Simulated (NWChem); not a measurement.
Species: C₃H₄F₂; SMILES CC=C(F)F

Program: NWChem. Pople sets run with spherical d functions. Geometry: optimised at PBE-D3(BJ)/def2-SVP. Level M06-2X/6-31G*: energy and gradient on several grids; changes count from the extra-fine grid, which is no exact limit either.

| grid | size of the energy change (μHa) | largest change of a gradient component (μHa/bohr) | time, medium = 1 (rough) |
|---|---|---|---|
| xcoarse | 30000 | 5000 | about 1 |
| coarse | 200 | 600 | about 1 |
| medium | 100 | 200 | about 1 |
| fine | < 10 | 30 | about 1 |
| xfine | < 10 | < 30 | 2 |
